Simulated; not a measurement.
# La3EuCo8Si6Ge2: the cost of one run

All numbers below are computed with an electronic-structure code (DFT PBE, scalar-relativistic, plane waves, PAW).

1 further run of the same task is left out (set aside as unsound or not needed). Runs told in other sessions of the task aren't counted.

## Step 1: Starting point

The cell holds 20 atoms (Co8EuGe2La3Si6): a = 5.624 Å, b = 5.624 Å, c = 10.266 Å, α = 90.00°, β = 90.00°, γ = 90.00°.

Coordinates:

```xyz
20
Lattice="-3.9769 3.9769 0.0000 -3.9769 -3.9769 0.0000 0.0000 0.0000 10.2664" Properties=species:S:1:pos:R:3 pbc="T T T"
Co   -3.9693    1.9659    2.6374
Co   -3.9331   -1.9953    2.6516
Co   -1.9678   -0.0160    7.6850
Co   -5.9372    0.0093    7.6889
Co   -2.0216   -0.0064    2.6525
Co   -5.9965   -0.0429    2.6380
Co   -3.9826   -1.9685    7.6811
Co   -3.9896    2.0039    7.7042
La    0.0090    0.0059   10.2237
Eu   -3.9497   -0.0169   10.2245
La   -5.9559   -1.9644    5.1163
La   -1.9954   -1.9855    5.1813
Ge   -6.0061   -1.9863    1.3445
Ge   -1.9884   -1.9994    1.3540
Si   -3.9721    0.0340    6.5156
Si   -7.9958   -0.0271    6.4861
Si   -3.9671    0.0096    3.7513
Si   -7.9489    0.0006    3.8428
Si   -5.9656   -2.0063    8.7699
Si   -1.9883   -1.9686    8.8460
```

The host was relaxed before at PBE: a = 3.931 Å, b = 3.931 Å, c = 10.179 Å, α = 90.00°, β = 90.00°, γ = 90.00° (conventional cell), 15.731 Å³/atom.

Earlier runs gave the end members, each relaxed in this structure and run in this supercell:

```tsv
all sites taken by	free energy (eV)	volume (Å³/atom)	gap on the mesh (eV)
Eu	-88492.568	15.731	metal
La	-78428.244	16.409	metal
```

## Step 2: 1 Eu, 3 La: seeding the open shells

Contents of input.yaml:

```yaml
crystal:
  lattice:
    - [-3.9769408443, 3.9769408443, 0.0]
    - [-3.9769408443, -3.9769408443, 0.0]
    - [0.0, 0.0, 10.2663720005]
  atoms:
    - { symbol: Co, position: [0.7462093619, 0.2518797179, 0.2568953868] }
    - { symbol: Co, position: [0.2436368625, 0.7453470965, 0.258280254] }
    - { symbol: Co, position: [0.2453889657, 0.2494096922, 0.7485570933] }
    - { symbol: Co, position: [0.747623438, 0.7452829184, 0.7489404673] }
    - { symbol: Co, position: [0.2533586863, 0.2549789318, 0.2583645097] }
    - { symbol: Co, position: [0.7485150629, 0.759297655, 0.2569543073] }
    - { symbol: Co, position: [0.2532132175, 0.748202441, 0.7481796806] }
    - { symbol: Co, position: [0.7535370416, 0.2496526959, 0.7504310104] }
    - { symbol: La, position: [-0.0003939793, -0.0018800612, 0.9958469713] }
    - { symbol: Eu, position: [0.4944583943, 0.4987017431, 0.9959217567], spin: 6.0 }
    - { symbol: La, position: [0.5018187213, 0.9957779856, 0.4983505578] }
    - { symbol: La, position: [0.0012452566, 0.5005066002, 0.5046837674] }
    - { symbol: Ge, position: [0.5053902522, 1.0048419747, 0.1309612454] }
    - { symbol: Ge, position: [-0.0013838678, 0.5013769373, 0.1318829193] }
    - { symbol: Si, position: [0.5036698022, 0.4951112601, 0.6346568] }
    - { symbol: Si, position: [1.0018582201, 1.0086700474, 0.6317805342] }
    - { symbol: Si, position: [0.4999756084, 0.497552959, 0.3653932596] }
    - { symbol: Si, position: [0.9994463878, 0.999306436, 0.3743047252] }
    - { symbol: Si, position: [0.4977776789, 1.0022726798, 0.8542377514] }
    - { symbol: Si, position: [0.0024863031, 0.4974774825, 0.8616505643] }
basis:
  ecutwfc: 420
kpoints:
  mp_grid: { grid: [1, 1, 1], shift: [0.0, 0.0, 0.0] }
hamiltonian:
  xc: pbe
scf:
  occupations: { method: gaussian, width: 0.05 }
output:
  forces: true
  stress: true
  eigenvalues: true
  populations: true
  hubbard: { sites: [{ species: Eu, l: f }] }
magnetization:
  spin_polarized: true
```

The run is started by

```console
$ dft run input.yaml --threads 8 --pin off --max-ram 14336MiB --backend cpu --events-out ev --progress --plain --runs-dir out
```

**Question.** How long does this run take on 8 threads of Arm Neoverse V2, shared host, and how much memory does it need?

About 38 s, with a peak of 0.77 GiB.
